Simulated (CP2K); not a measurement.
**[SiCl3]+ (SMILES Cl[Si+](Cl)Cl) at revPBE-D3(BJ)/TZV2P-MOLOPT-PBE-GTH (core potential)**

Aim: the vertical singlet–triplet gap of [SiCl3]+ at revPBE-D3(BJ)/TZV2P-MOLOPT-PBE-GTH (core potential), from 2 runs. 

The calculation is run with CP2K 2026.2.

1 further run of the same task is left out (set aside as unsound or not needed).

## (1) Starting point

[SiCl3]+ has 4 atoms, charge +1, and is taken as a singlet. SMILES: `Cl[Si+](Cl)Cl`. Geometry: relaxed at PBE0-D4/def2-TZVP.

Bond lengths: Cl1–Si2 1.947 Å, Si2–Cl3 1.947 Å, Si2–Cl4 1.947 Å. Angles: Cl1–Si2–Cl3 120.0°, Cl1–Si2–Cl4 120.0°, Cl3–Si2–Cl4 120.0°.

## (2) A single-point energy at revPBE-D3(BJ)/TZV2P-MOLOPT-PBE-GTH (core potential)

Contents of qs.inp:

```
&GLOBAL
   PROJECT_NAME qs
   RUN_TYPE ENERGY
   PRINT_LEVEL MEDIUM
&END GLOBAL

&FORCE_EVAL
   METHOD Quickstep
   &DFT
      BASIS_SET_FILE_NAME BASIS_MOLOPT_UZH
      POTENTIAL_FILE_NAME POTENTIAL_UZH
      CHARGE 1
      MULTIPLICITY 1
      &QS
         METHOD GPW
         EPS_DEFAULT 1.0E-10
      &END QS
      ! plane-wave cutoff in Ry
      &MGRID
         CUTOFF 400
         REL_CUTOFF 50
         NGRIDS 4
      &END MGRID
      &POISSON
         PERIODIC NONE
         POISSON_SOLVER MULTIPOLE
      &END POISSON
      &SCF
         SCF_GUESS ATOMIC
         EPS_SCF 1.0E-06
         MAX_SCF 150
         ADDED_MOS 10
         &DIAGONALIZATION
            ALGORITHM STANDARD
         &END DIAGONALIZATION
         &MIXING
            METHOD PULAY_MIXING
            ALPHA 0.4
            NBUFFER 4
         &END MIXING
      &END SCF
      &XC
         &XC_FUNCTIONAL
            &PBE
               PARAMETRIZATION REVPBE
            &END PBE
         &END XC_FUNCTIONAL
         &VDW_POTENTIAL
            POTENTIAL_TYPE PAIR_POTENTIAL
            &PAIR_POTENTIAL
               TYPE DFTD3(BJ)
               PARAMETER_FILE_NAME dftd3.dat
               REFERENCE_FUNCTIONAL revPBE
               R_CUTOFF 15
            &END PAIR_POTENTIAL
         &END VDW_POTENTIAL
      &END XC
      ! extra output
      &PRINT
         &MOMENTS
            PERIODIC F
            REFERENCE COM
            MAX_MOMENT 1
         &END MOMENTS
         &MO ON
            ENERGIES T
            OCCUPATION_NUMBERS T
            NDIGITS 6
            &EACH
               QS_SCF 0
            &END EACH
            ADD_LAST NUMERIC
         &END MO
         &HIRSHFELD OFF
         &END HIRSHFELD
      &END PRINT
   &END DFT
   &SUBSYS
      ! box in angstrom
      &CELL
         ABC [angstrom] 10.3 9 9.4
         PERIODIC NONE
      &END CELL
      &COORD
         Cl    -1.556000    -0.622300     0.990900
         Si     0.000000    -0.000100    -0.000100
         Cl     1.772000    -0.669600     0.449500
         Cl    -0.216000     1.292000    -1.440300
      &END COORD
      &TOPOLOGY
         &CENTER_COORDINATES
         &END CENTER_COORDINATES
      &END TOPOLOGY
      &KIND Cl
         BASIS_SET TZV2P-MOLOPT-PBE-GTH-q7
         POTENTIAL GTH-PBE-q7
      &END KIND
      &KIND Si
         BASIS_SET TZV2P-MOLOPT-PBE-GTH-q4
         POTENTIAL GTH-PBE-q4
      &END KIND
   &END SUBSYS
&END FORCE_EVAL
```

Command:

```console
OMP_NUM_THREADS=1 cp2k.psmp qs.inp > qs.out
```

Standard output, cut to the lines that bear on the results:

```text
CP2K| version string:                                       CP2K version 2026.2
[...]
 GLOBAL| Method name                                                        CP2K
[...]
 GLOBAL| Run type                                                         ENERGY
[...]
 DFT| Spin restricted Kohn-Sham (RKS) calculation                            RKS
 DFT| Multiplicity                                                             1
[...]
 DFT| Charge                                                                   1
[...]
 FUNCTIONAL| PBE:
[...]
 QS| Method:                                                                 GPW
[...]
 QS| Density cutoff [a.u.]:                                                200.0
[...]
 QS| Relative density cutoff [a.u.]:                                        25.0
[...]
                             - Atoms:                                          4
[...]
                             - Spherical basis functions:                    116
[...]
 Number of electrons:                                                         24
[...]
     1 NoMix/Diag. 0.40E+00    2.9     0.64132096       -48.4996987974 -4.85E+01
[...]
    19 Pulay/Diag. 0.40E+00    2.5     0.00000020       -48.7434337502  1.47E-06
  *** SCF run converged in    19 steps ***
[...]
  Overlap energy of the core charge distribution:               0.00000002184273
  Self energy of the core charge distribution:               -111.36342681719779
  Core Hamiltonian energy:                                     25.16858283476153
  Hartree energy:                                              47.22423436198319
  Exchange-correlation energy:                                 -9.75943341725824
  Dispersion energy:                                           -0.01339073433371
  Total energy:                                               -48.74343375020228
[...]
                     Mulliken Population Analysis
 #  Atom  Element  Kind  Atomic population                           Net charge
       1     Cl       1          6.964636                              0.035364
       2     Si       2          3.107240                              0.892760
       3     Cl       1          6.963593                              0.036407
       4     Cl       1          6.964531                              0.035469
 # Total charge                             24.000000                  1.000000
[...]
  Dipole moment [Debye]
    X=  0.4107077E-02 Y=  0.8916104E-02 Z= -0.1182493E-01  Total=      0.0153686
 ENERGY| Total FORCE_EVAL ( QS ) energy [hartree]            -48.743433750202279
[...]
```

Wall time 64 s (1 thread of AMD EPYC, shared host); peak memory 1.1 GiB.

## (3) The triplet at the same level

Contents of molecule.inp:

```
&force_eval
 method QS
 &dft
  basis_set_file_name BASIS_MOLOPT_UZH
  potential_file_name POTENTIAL_UZH
  charge 1
  multiplicity 3
  spin_polarized T
  &qs
   method GPW
   eps_default 1.0E-10
  &end qs
  &mgrid
   cutoff 400
   rel_cutoff 50
   ngrids 4
  &end mgrid
  &poisson
   periodic NONE
   poisson_solver MULTIPOLE
  &end poisson
  &scf
   scf_guess ATOMIC
   eps_scf 1.0E-06
   max_scf 50
   &ot
    minimizer DIIS
    preconditioner FULL_ALL
   &end ot
   &outer_scf
    eps_scf 1.0E-06
    max_scf 8
   &end outer_scf
  &end scf
  &xc
   &xc_functional
    &pbe
     parametrization REVPBE
    &end pbe
   &end xc_functional
   &vdw_potential
    potential_type PAIR_POTENTIAL
    &pair_potential
     type DFTD3(BJ)
     parameter_file_name dftd3.dat
     reference_functional revPBE
     r_cutoff 15
    &end pair_potential
   &end vdw_potential
  &end xc
  &print
   &moments
    periodic F
    reference COM
    max_moment 1
   &end moments
   &mo_cubes
    nlumo 5
    nhomo -1
    write_cube F
   &end mo_cubes
   &hirshfeld OFF
   &end hirshfeld
  &end print
 &end dft
 &subsys
  &cell
   abc 10.3 9 9.4
   periodic NONE
  &end cell
  &coord
   Cl    -1.556000    -0.622300     0.990900
   Si     0.000000    -0.000100    -0.000100
   Cl     1.772000    -0.669600     0.449500
   Cl    -0.216000     1.292000    -1.440300
  &end coord
  &topology
   &center_coordinates
   &end center_coordinates
  &end topology
  &kind Cl
   basis_set TZV2P-MOLOPT-PBE-GTH-q7
   potential GTH-PBE-q7
  &end kind
  &kind Si
   basis_set TZV2P-MOLOPT-PBE-GTH-q4
   potential GTH-PBE-q4
  &end kind
 &end subsys
&end force_eval

&global
 project_name molecule
 run_type ENERGY
 print_level MEDIUM
&end global
```

Command:

```console
OMP_NUM_THREADS=1 cp2k.psmp -i molecule.inp > molecule.out 2>&1
```

Standard output, cut to the lines that bear on the results:

```text
CP2K| version string:                                       CP2K version 2026.2
[...]
 GLOBAL| Method name                                                        CP2K
[...]
 GLOBAL| Run type                                                         ENERGY
[...]
 DFT| Spin unrestricted (spin-polarized) Kohn-Sham calculation               UKS
 DFT| Multiplicity                                                             3
[...]
 DFT| Charge                                                                   1
[...]
 FUNCTIONAL| PBE:
[...]
 QS| Method:                                                                 GPW
[...]
 QS| Density cutoff [a.u.]:                                                200.0
[...]
 QS| Relative density cutoff [a.u.]:                                        25.0
[...]
                             - Atoms:                                          4
[...]
                             - Spherical basis functions:                    116
[...]
 Number of electrons:                                                         13
[...]
     1 OT DIIS     0.15E+00    5.7     0.05803403       -47.5313477569 -4.75E+01
[...]
    42 OT DIIS     0.15E+00    5.2     0.00000088       -48.5641486144 -1.48E-09
  *** SCF run converged in    42 steps ***
[...]
  Overlap energy of the core charge distribution:               0.00000002184273
  Self energy of the core charge distribution:               -111.36342681719779
  Core Hamiltonian energy:                                     25.34012723695389
  Hartree energy:                                              47.21144545650888
  Exchange-correlation energy:                                 -9.73890377814433
  Dispersion energy:                                           -0.01339073433371
  Total energy:                                               -48.56414861437032
[...]
  Dipole moment [Debye]
    X=  0.9808454E-03 Y=  0.2246026E-01 Z= -0.2233508E-01  Total=      0.0316904
[...]
 HOMO - LUMO gap [eV] :    0.413025
 ENERGY| Total FORCE_EVAL ( QS ) energy [hartree]            -48.564148614370325
[...]
```

Run time: 4.1 min. Hardware: 1 thread of AMD EPYC, shared host; peak memory 1 GiB.

## (4) What came out

Level: revPBE-D3(BJ)/TZV2P-MOLOPT-PBE-GTH (core potential).

| quantity | value |
| --- | --- |
| singlet: total energy | -48.74343 Eh |
| singlet: HOMO energy | -13.98 eV |
| singlet: LUMO energy | -9.01 eV |
| singlet: HOMO–LUMO gap | 4.97 eV |
| singlet: dispersion energy | -35.16 kJ/mol |
| triplet: total energy | -48.56415 Eh |
| triplet: HOMO energy (highest over α and β) | -9.15 eV |
| triplet: dispersion energy | -35.16 kJ/mol |
| triplet: ⟨S²⟩ | 2.008 |
| vertical energy of the triplet above the singlet | 4.879 eV |

**Reading.** At this shape the triplet lies 4.88 eV (113 kcal/mol) above the singlet.
